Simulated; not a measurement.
# Monolayer OsSeS (1H type, a generated structure): what a tunnelling microscope would see, part 2 of 2

The task: relax monolayer OsSeS (1H type, a generated structure) and compute the vacuum tail of its states by energy, as an STM tip samples it.

DFT PBE+D3(BJ), scalar-relativistic, plane waves, PAW.

## Step 5: Densities by energy window

The windows are in eV from the zero of bias; a denser mesh resolves them.

input.yaml reads:

```yaml
crystal:
  lattice:
    - [3.3643169934, 0.0, 0.0]
    - [-1.6821584967, 2.9135839826, 0.0]
    - [0.0, 0.0, 20.9741687867]
  atoms:
    - { symbol: Os, position: [0.0, 0.0, 0.5086910459], spin: -0.44 }
    - { symbol: S, position: [0.3333333333, 0.6666666667, 0.5709007546] }
    - { symbol: Se, position: [0.3333333333, 0.6666666667, 0.4290992454], spin: -0.13 }
basis:
  ecutwfc: 420.0
  fft_grid_basis: typed
kpoints:
  mp_grid: { grid: [24, 24, 1] }
hamiltonian:
  xc: pbe
  dispersion: d3bj
  pseudopotentials: { kind: paw }
scf:
  occupations: { method: gaussian, width: 0.05 }
output:
  forces: true
  eigenvalues: true
  populations: true
  band_densities:
    - { e_range: [-2.0, -1.0] }
    - { e_range: [-1.0, -0.5] }
    - { e_range: [-0.5, -0.25] }
    - { e_range: [-0.25, 0.0] }
    - { e_range: [0.0, 0.25] }
    - { e_range: [0.25, 0.5] }
    - { e_range: [0.5, 1.0] }
    - { e_range: [1.0, 1.5] }
  band_residual_tolerance: 1.0e-05
  write_potential: true
  elf: true
  write_density: true
  volumetric_format: npy
efield:
  axis: 3
  dipole_correction: true
  ramp_width: 0.04
magnetization:
  spin_polarized: true
checkpoint:
  read: start.run
  write: ck
  compress: false
  write_wavefunctions: false
  write_every: 100000
```

Launch:

```console
> dft run input.yaml --threads 1 --pin off --max-ram 2211MiB --backend cpu --events-out ev --progress --plain --runs-dir out
```

Log:

```text
Warning: checkpoint.read: spin seed differs: saved 44396a60e7e2…, current abd6ce8b5d1f…; the loaded state replaces the seed-built initial guess (but the starting_ns of a DFT+U solve that opens without the state's occupation matrices), so the run may converge into the producing seed's basin, or, where the symmetry group that follows from this deck's starting moments and starting_ns does not hold the saved magnetisation, lose that magnetisation at its first build. Where atoms have moved since the state was saved, this difference can also decide whether moments are moved with them. A self-consistent run of this deck without the state starts from its starting moments and, under a DFT+U term, its starting_ns
Warning: RAYON_NUM_THREADS=1 ignored (pool sized by the plan → 1); use --threads N
Engine: dft, aarch64-unknown-linux-gnu
Pseudopotentials: kind: paw
Pseudopotential: Os, paw, valence charge 16, recommended cutoff 420 eV (normal), Os.paw
Pseudopotential: S, paw, valence charge 6, recommended cutoff 420 eV (normal), S.paw
Pseudopotential: Se, paw, valence charge 16, recommended cutoff 420 eV (normal), Se.paw
Functional definition: PBE
  parameter kappa = 0.804
  parameter beta = 0.06672455060314922
  exchange = pbe_x(kappa = kappa, mu = beta*pi^2/3)
  correlation = pbe_c(beta = beta)
Crystal: 3 atoms, lattice volume = 205.593 Å³
Basis set: ecut = 420 eV, 4031 PW (Γ), exchange–correlation on 48×48×288 points (8 copies of the dense FFT grid, shifted against one another)
Bands: 24, of which v1, the nominal top of the filled ones, is band 19 counted from 1 (18 counted from 0)
Symmetry: 6 space group operations
k-points: 61 of 576 (time reversal used)
Non-local potential: Os, projectors of the file, l = 0: 3, l = 1: 2, l = 2: 2, l = 3: 1
Non-local potential: S, projectors of the file, l = 0: 2, l = 1: 2, l = 2: 2
Non-local potential: Se, projectors of the file, l = 0: 2, l = 1: 2, l = 2: 3, l = 3: 1
PAW form: soft (Blöchl's): semilocal exchange-correlation on the pseudo side does not see the compensation charge
PAW one-centre angular grid: Os, 590 points (default); XC on 64 Gauss nodes
PAW one-centre angular grid: S, 110 points (default); XC on 64 Gauss nodes
PAW one-centre angular grid: Se, 590 points (default); XC on 64 Gauss nodes
Initial density: read from a saved state, or passed on in memory by an earlier SCF of this step, an earlier step, the calling program or the single point that the run made first
Starting moments: Σ|m| = 0.57 μB on 2 of 3 sites; this step starts from the density that it was given
Initial wavefunctions: pseudopotential atomic-orbital guess
Functional: x = pbe(κ = 0.804, μ = 0.2195149727645171), c = pbe(β = 0.06672455060314922)
iter 1 solved again at ethr=1.74e-6 eV; its pass at ethr=3.10e-3 eV (dr2=6.61e-4 eV) is discarded
SCF iter   1: F=—  HF=-17756.197800 eV  |F-HF|=—  |Δ(HF+E_count)|=         —  Δρ=5.25e-4 (↑4.40e-4 ↓5.25e-4)  dr2=5.61e-5  dr2_m=4.33e-4  M=-0.747 μB ∫|m|=0.766 μB  β_m=1.20  ethr=1.74e-6  p=-0.017 e·Å  D=-1.48e-2 V/Å  ΔV_dip=0.31 eV  dr2_dipole=2.19e-6  V_vac-E_F(+/−)=4.63/4.32 eV  ⟨swp⟩=3.6  Hψ=24599  notcnv=0
efield: sawtooth ramp at fractional position 0.9800 (handed on by an earlier solve), width 0.0400; the density the first Hamiltonian is built on has a dipole p = -0.017 e·Å; the dipole correction subtracts the counter field D = -1.48e-2 V/Å, which shifts the + side's vacuum level by +0.31 eV against the − side's; the planar-averaged density in the ramp window peaks in size at 6.5e-6 e/Å³
preconditioner: auto → LDOS  [metal: Δε(μ)=0.015 eV  Ē_g=8.929 eV  σ=0.050 eV  W_gap=0.17  n_scr=12 (ndim 8)  ℏωp=11.6 eV  f_vac=0.691  D(μ)=2.67/eV (n_scr^D=10)]
spin=Collinear: LDOS preconditioning applied to the charge; magnetization (m = ρ↑ − ρ↓) channel mixes plain (no charge-response kernel on spin).
SCF iter   2: F=—  HF=-17756.198204 eV  |F-HF|=—  |Δ(HF+E_count)|=   4.04e-4  Δρ=2.00e-4 (↑1.91e-4 ↓2.00e-4)  dr2=1.12e-5  dr2_m=6.78e-5  M=-0.724 μB ∫|m|=0.742 μB  β_m=0.37  ethr=1.48e-7  p=-0.017 e·Å  D=-1.48e-2 V/Å  ΔV_dip=0.31 eV  dr2_dipole=4.95e-8  V_vac-E_F(+/−)=4.63/4.32 eV  ⟨swp⟩=2.7  Hψ=5541  notcnv=0
density mixer auto → msr1: a metal under ldos (density of states about μ 1.31 of a free-electron gas's, 12 screened modes)
SCF iter   3: F=—  HF=-17756.198284 eV  |F-HF|=—  |Δ(HF+E_count)|=   8.01e-5  Δρ=1.62e-4 (↑1.62e-4 ↓1.54e-4)  dr2=6.55e-6  dr2_m=4.55e-5  M=-0.714 μB ∫|m|=0.732 μB  β_m=0.68  ethr=2.95e-8  p=-0.017 e·Å  D=-1.48e-2 V/Å  ΔV_dip=0.31 eV  dr2_dipole=4.71e-7  V_vac-E_F(+/−)=4.63/4.32 eV  ⟨swp⟩=2.6  Hψ=5513  notcnv=0
SCF iter   4: F=—  HF=-17756.198375 eV  |F-HF|=—  |Δ(HF+E_count)|=   9.10e-5  Δρ=9.71e-5 (↑9.71e-5 ↓7.63e-5)  dr2=8.81e-6  dr2_m=1.36e-5  M=-0.699 μB ∫|m|=0.716 μB  β_m=0.84  ethr=1.72e-8  p=-0.017 e·Å  D=-1.47e-2 V/Å  ΔV_dip=0.31 eV  dr2_dipole=1.12e-6  V_vac-E_F(+/−)=4.63/4.32 eV  ⟨swp⟩=2.9  Hψ=5696  notcnv=0
SCF iter   5: F=—  HF=-17756.198398 eV  |F-HF|=—  |Δ(HF+E_count)|=   2.27e-5  Δρ=4.13e-5 (↑4.13e-5 ↓2.18e-5)  dr2=7.92e-6  dr2_m=9.94e-7  M=-0.687 μB ∫|m|=0.704 μB  β_m=0.76  ethr=1.72e-8  p=-0.017 e·Å  D=-1.48e-2 V/Å  ΔV_dip=0.31 eV  dr2_dipole=3.96e-7  V_vac-E_F(+/−)=4.63/4.32 eV  ⟨swp⟩=2.3  Hψ=5353  notcnv=0
SCF iter   6: F=—  HF=-17756.198398 eV  |F-HF|=—  |Δ(HF+E_count)|=   2.59e-7  Δρ=6.38e-6 (↑5.98e-6 ↓6.38e-6)  dr2=1.11e-6  dr2_m=1.47e-8  M=-0.684 μB ∫|m|=0.700 μB  β_m=0.77  ethr=1.72e-8  p=-0.017 e·Å  D=-1.49e-2 V/Å  ΔV_dip=0.31 eV  dr2_dipole=1.06e-7  V_vac-E_F(+/−)=4.63/4.32 eV  ⟨swp⟩=2.0  Hψ=4329  notcnv=0
SCF iter   7: F=—  HF=-17756.198398 eV  |F-HF|=—  |Δ(HF+E_count)|=   1.60e-7  Δρ=4.66e-6 (↑2.77e-6 ↓4.66e-6)  dr2=1.59e-7  dr2_m=1.34e-8  M=-0.683 μB ∫|m|=0.700 μB  β_m=0.72  ethr=2.93e-9  p=-0.017 e·Å  D=-1.49e-2 V/Å  ΔV_dip=0.31 eV  dr2_dipole=2.44e-8  V_vac-E_F(+/−)=4.63/4.32 eV  ⟨swp⟩=2.0  Hψ=3875  notcnv=0
SCF iter   8: F=—  HF=-17756.198398 eV  |F-HF|=—  |Δ(HF+E_count)|=   6.45e-8  Δρ=1.28e-6 (↑7.91e-7 ↓1.28e-6)  dr2=1.14e-8  dr2_m=1.55e-9  M=-0.684 μB ∫|m|=0.700 μB  β_m=0.71  ethr=2.63e-10  p=-0.017 e·Å  D=-1.49e-2 V/Å  ΔV_dip=0.31 eV  dr2_dipole=7.54e-10  V_vac-E_F(+/−)=4.63/4.32 eV  ⟨swp⟩=18.7  Hψ=24081  notcnv=0
SCF iter   9: F=-17756.198398 eV  HF=-17756.198398 eV  |F-HF|=2.20e-9  |Δ(HF+E_count)|=   1.01e-8  Δρ=3.08e-7 (↑3.08e-7 ↓3.04e-7)  dr2=1.40e-10  dr2_m=1.48e-10  M=-0.684 μB ∫|m|=0.701 μB  ethr=3.00e-11  p=-0.017 e·Å  D=-1.49e-2 V/Å  ΔV_dip=0.31 eV  dr2_dipole=6.55e-12  V_vac-E_F(+/−)=4.63/4.32 eV  ⟨swp⟩=14.2  Hψ=20137  notcnv=0
SCF 1 converged in 9 iterations: F = -17756.198398 eV  dr2 = 1.40e-10
WARN: The output density's exchange-correlation potential varies sharply where the density is thin. Do not read a vacuum level from v_tot or v_xc, or from such a field of the output density. On a cell that repeats whose density bears no net charge and no dipole along the vacuum's axis use v_es (v_loc + v_h of the components); under efield.dipole_correction with no amplitude use v_es + v_field, which holds any external_charges[].barrier, or the levels of the report's work_function block, which leave it out; under a non-zero efield.amplitude the vacuum is tilted and has no level; on a cell that repeats and bears such a dipole with no correction it is tilted too, and efield.dipole_correction with no amplitude gives each side of its ramp a level where efield: is served; in a cell that repeats whose density bears a net charge (total_charge, or a fill off its count) it is curved and has none; of a slab under crystal.periodic whose density bears no net charge use v_es, which has a level on each side, short of where the two are joined; of another it falls or rises all the way out and has none; of a slab beside external_charges read slab_vacuum_level instead, which it has where they leave it neutral. The grid or the basis barely resolves most such structure, and the values can differ between equally converged runs; as a rule a tighter scf.convergence.dr2_threshold does not remove it. Where the density itself ripples (under the LDA too) a higher basis.ecutwfc lessens it. The files hold the spikes' plane waves up to the density's cutoff. Files: v_tot_of_output_density and the like, and their columns of v_z.tsv (output.write_potential); v_xc_of_output_density and the like, and their columns of v_comp_z.tsv (output.write_potential_components). Measured: with its Gaussian average of σ = 0.25 Å subtracted twice, the exchange-correlation potential is over 0.1 eV at 44 of the grid points where the equally averaged density (valence and model cores) is under 1e-3 e/Å³, and 0.248 eV at the most among them, at an averaged density of 2.0e-9 e/Å³. The input density's (outcome.potential() and, of a run that writes arrays, v_tot and v_xc) is over 0.1 eV, so measured, at 9 points of its own thin density, 0.172 eV at the most. See output.write_potential in the manual, Limitations
NSCF: frozen V_eff on 46 k-points
efield: sawtooth ramp at fractional position 0.9800 (kept from the solve that this one continues, or follows in the run), width 0.0400; the density the first Hamiltonian is built on has a dipole p = -0.017 e·Å; the dipole correction subtracts the counter field D = -1.49e-2 V/Å, which shifts the + side's vacuum level by +0.31 eV against the − side's; the planar-averaged density in the ramp window peaks in size at 6.5e-6 e/Å³
SCF converged after 9 iterations
Magnetization: -0.6838 μB (18.6581 up, 19.3419 down)
Absolute magnetization: 0.6948 μB (∫|ρ↑−ρ↓|, with the PAW one-centre terms)
Spin contamination: 0.0015 ħ² per cell (⟨S²⟩ above its minimum at these occupations)
Per-site moments (μB) at R_I (Å): [(-0.357326102616587, 0.9652298425514055), (-0.009804197362609367, 0.9652298425514055), (-0.10398788159570348, 1.0564896236220154)]
Free energy (F): -17756.198398 eV
Harris-Foulkes:  -17756.198398 eV  (|F-HF|=2.20e-9)
Internal energy: -17756.194675 eV  (E = F + TS)
E sigma→0 (E₀):  -17756.196537 eV
Entropy (-TS):   -0.003723 eV (-1.241 meV/atom)
Fermi energy:    0.345979 eV
Dipole field:    D = -0.014923 V/Å  (p = -0.016955 e·Å, saw-weighted, corrected)
Work function:   Φ+ = 4.6318 eV   Φ− = 4.3188 eV
Levels:          The Fermi level and band energies are counted from a zero that moves with the ramp; work functions are not
--- Per-component energies (eV) ---
  E_band       = -1046.575973
  E_kinetic    = 789.843183
  E_local      = -33634.079748  (includes V_loc(G=0)·N_el)
  E_nonlocal   = -567.912854
  E_hartree    = 16415.970273
  E_xc         = -467.257379
  E_vxc        = -468.609403  (∫ρ·V_xc dr)
  E_paw        = -11524.576791  (= ΣΔE_a)
  E_vpaw       = 2.420735  (= ΣTr[D̂ρ^β])
  E_aug_tail   = -0.000647  (compensation charges beyond the density's cutoff)
  E_efield     = 0.000127  (sawtooth field / dipole correction)
  E_vefield    = -0.178134  (∫n·V_field dr)
  E_ewald      = 11232.678888
  E_disp       = -0.859727  (pairwise vdW)
  E_smearing   = -0.003723  (= −TS)
  E_closure    = -0.000000  (closes the sum)
  Σ components = -17756.198398   (vs F -17756.198398, Δ=0.00e0)
--- Forces (eV/Å), atoms counted from 1 ---
  atom   1  Os     0.00000000    -0.00000000     0.01412488
  atom   2  S      0.00000000     0.00000000    -0.00321685
  atom   3  Se    -0.00000000     0.00000000    -0.01090460
  max |Σ_I F_I| component: 3.43e-6 eV/Å
--- Band table (eV; the first three rows and the last of 122) ---
  k-point 0 ↑: bands = ["-86.1735", "-48.4512", "-48.4512", "-48.4203", "-48.4203", "-48.4087", "-45.6725", "-45.5787", "-45.5787", "-15.5313", "-13.8150", "-6.7349", "-4.7738", "-4.7738", "-3.0098", "-3.0098", "-2.5700", "-0.6840", "1.4303", "1.4303", "1.9881", "1.9881", "3.5610", "4.4656"]
  k-point 1 ↑: bands = ["-86.1735", "-48.4512", "-48.4511", "-48.4203", "-48.4203", "-48.4087", "-45.6722", "-45.5803", "-45.5791", "-15.5086", "-13.8052", "-6.7097", "-4.8224", "-4.7593", "-3.1004", "-3.0320", "-2.5001", "-0.7073", "1.3470", "1.4585", "1.9208", "1.9577", "3.6717", "4.5133"]
  k-point 2 ↑: bands = ["-86.1733", "-48.4512", "-48.4509", "-48.4204", "-48.4203", "-48.4086", "-45.6713", "-45.5850", "-45.5802", "-15.4412", "-13.7763", "-6.6357", "-4.9580", "-4.7185", "-3.2942", "-3.0912", "-2.3786", "-0.7804", "1.1349", "1.5189", "1.7782", "1.8903", "3.9323", "4.6561"]
  k-point 60 ↓: bands = ["-86.3906", "-48.4734", "-48.4722", "-48.4418", "-48.4413", "-48.4255", "-45.9459", "-45.9325", "-45.8966", "-13.7572", "-13.0847", "-6.5521", "-6.3045", "-5.2392", "-4.9647", "-4.0313", "-2.9840", "-2.0630", "-1.2138", "1.2249", "1.6246", "2.6660", "5.1998", "5.3663"]
--- Löwdin populations: 3 sites ---
  site symbol       q [e]    m [muB]
     0     Os     15.5402    -0.4502
     1      S      6.0626    -0.0118
     2     Se     16.1354    -0.2073
  spilling = 0.006891 (of n_electrons = 38.000000)
--- Band densities, each state counted as filled ---
  window                                       electrons  max residual (eV)  cut levels
  e_range: [-2, -1]                  0.359375 + 0.390625             4.9e-9           0
  e_range: [-1, -0.5]                0.218750 + 0.270833             7.0e-9           0
  e_range: [-0.5, -0.25]             0.161458 + 0.270833             6.6e-9           0
  e_range: [-0.25, 0]                0.265625 + 0.666667             8.6e-9           0
  e_range: [0, 0.25]                 0.656250 + 0.218750             4.7e-6           0
  e_range: [0.25, 0.5]               0.229167 + 0.156250             3.3e-6           0
  e_range: [0.5, 1]                  0.281250 + 0.319444             3.3e-6           0
  e_range: [1, 1.5]                  0.652778 + 0.756944             1.7e-6           0
```

Run time: 3.5 min. Hardware: 1 thread of Arm Neoverse N1, shared host; peak memory 0.73 GiB.

From the log: work function 4.63 eV (top face), 4.32 eV (bottom face); dipole along +c -0.017 e·Å per cell.

band_densities.tsv:

```
# window	n_electrons_up	n_electrons_dn	max_residual_ev	n_cut_levels
# fermi_ev = 0.345979
# range_zeros_ev = 0.345979 0.345979
# range_zeros_ev: from where a range's energies are measured, in spin up and in spin down where the run solves two channels
e_range_-2_-1	0.359375	0.390625	4.923e-9	0
e_range_-1_-0.5	0.218750	0.270833	7.001e-9	0
e_range_-0.5_-0.25	0.161458	0.270833	6.637e-9	0
e_range_-0.25_0	0.265625	0.666667	8.624e-9	0
e_range_0_0.25	0.656250	0.218750	4.681e-6	0
e_range_0.25_0.5	0.229167	0.156250	3.252e-6	0
e_range_0.5_1	0.281250	0.319444	3.331e-6	0
e_range_1_1.5	0.652778	0.756944	1.690e-6	0
```

## Step 6: STM images

Simulated STM (Tersoff–Hamann, s-wave tip, no tip–sample forces).

Images at several biases, each described by its contrast.

```json
{"bias": "−2.00 V", "set point (e/Å³)": "3.2 × 10⁻⁵", "corrugation": "20 pm", "brightest over": "top S atoms"}
{"bias": "−1.00 V", "set point (e/Å³)": "4.0 × 10⁻⁶", "corrugation": "31 pm", "brightest over": "top S atoms"}
{"bias": "−0.50 V", "set point (e/Å³)": "3.9 × 10⁻⁶", "corrugation": "29 pm", "brightest over": "top S atoms"}
{"bias": "−0.25 V", "set point (e/Å³)": "3.6 × 10⁻⁶", "corrugation": "28 pm", "brightest over": "top S atoms"}
{"bias": "+0.25 V", "set point (e/Å³)": "4.3 × 10⁻⁶", "corrugation": "30 pm", "brightest over": "top S atoms"}
{"bias": "+0.50 V", "set point (e/Å³)": "5.4 × 10⁻⁶", "corrugation": "34 pm", "brightest over": "top S atoms"}
{"bias": "+1.00 V", "set point (e/Å³)": "1.7 × 10⁻⁵", "corrugation": "18 pm", "brightest over": "top S atoms"}
{"bias": "+1.50 V", "set point (e/Å³)": "1.6 × 10⁻⁴", "corrugation": "6 pm", "brightest over": "top S atoms"}
```

The slab has states at the Fermi level, though not all of them need reach the top face. Its work function (top face) is 4.63 eV.

Constant-current image at a set point of 1.0 × 10⁻⁶ e/Å³, bias −0.25 V (filled states), over one surface cell. Columns run along a, rows up along b; exposed atoms at S (0.33, 0.67), Os (0.00, 1.00).

Ten even steps from '0' (0.00 pm) to '9' (19.11 pm):
```
0023466776643200
1235678887653210
2356789987653211
3467899987643212
4678999987643223
5689999986543234
5789999875433334
6788888765332335
5677776554322345
5666665433222334
4455444332222334
3333333322222333
2222222333333222
1011123334333211
0001234455443210
0012345565543210
```

The brightest spots lie over the top S atoms; the darkest points are over the Os atoms about 1.3 Å below the slab's top atoms. The corrugation is 19 pm at a mean tip height of 4.0 Å.

Constant-current image at a set point of 1.5 × 10⁻⁵ e/Å³, bias +0.25 V (empty states), over one surface cell. Columns run along a, rows up along b; exposed atoms at S (0.33, 0.67), Os (0.00, 1.00).

Ten even steps from ' ' (0.00 pm) to '@' (45.06 pm):
```
  ..::==++**########**++==::..  
..::==++##%%%%%%%%%%##++==::....
::==++##%%%%@@@@%%%%##++==::....
==++##%%@@@@@@@@@@%%##++==::::::
++**%%%%@@@@@@@@%%%%**++--------
**##%%@@@@@@@@@@%%##**==------==
**##%%@@@@@@@@%%##**++==----==++
**##%%%%@@%%%%##**++==------==++
**##%%%%%%%%##**++==--------==++
****######****++==----::----==++
++++++++++++====----::::----====
==========----------------------
::::::::::--------------------::
........::----==========----::..
    ....::--==++++++++==--::....
    ..::==++**********++==::..  
```

The brightest spots lie over the top S atoms; the darkest points are over the Os atoms about 1.3 Å below the slab's top atoms. The corrugation is 45 pm at a mean tip height of 3.0 Å.

## Step 7: More from the same densities

Decay of the current with height.

Near 4 Å the plane average falls as exp(−2.59 z/Å), a factor of 13 per ångström, which gives an apparent barrier of 6.4 eV (0.952 eV Å² times the slope squared). The vacuum level lies 4.63 eV above zero bias.

Spin polarisation of the tunnelling density.

At −0.50 V the plane average is −87 %, from −92 % over the Os atoms about 1.3 Å below the slab's top atoms to −84 % over the top S atoms. At +0.50 V the plane average is +61 %, from +54 % over the top S atoms to +69 % over hollow sites. At +1.50 V it is nearly uniform at +2 %. The cell's net moment is −0.7 μB; the highest magnetic atoms carry −0.4 μB (Os, 1.3 Å below the top).

Shares of each window's states by atomic plane (%), top plane first:

| window (eV) | states | 1 S | 2 Os | 3 Se |
| --- | --- | --- | --- | --- |
| -2 to -1 | 0.75 | 44 | 44 | 12 |
| -1 to -0.5 | 0.49 | 14 | 77 | 9 |
| -0.5 to -0.25 | 0.43 | 14 | 70 | 16 |
| -0.25 to +0 | 0.93 | 16 | 56 | 28 |
| +0 to +0.25 | 0.87 | 17 | 51 | 33 |
| +0.25 to +0.5 | 0.39 | 15 | 52 | 33 |
| +0.5 to +1 | 0.60 | 17 | 44 | 38 |
| +1 to +1.5 | 1.41 | 36 | 46 | 18 |

## Step 8: Outcome

This closing draws on all 2 parts.

| quantity | value |
| --- | --- |
| work function, top face | 4.63 eV |
| gap of the slab on its mesh | none (metal) |
| moment | 0.68 μB/cell |
| corrugation at −0.25 V, tip 4.0 Å up | 19 pm |
| corrugation at +0.25 V, tip 3.0 Å up | 45 pm |

At −0.25 V the brightest spots lie over the top S atoms; the darkest points are over the Os atoms about 1.3 Å below the slab's top atoms. At +0.25 V the brightest spots lie over the top S atoms; the darkest points are over the Os atoms about 1.3 Å below the slab's top atoms. The model has an s-wave tip and no tip-sample forces.
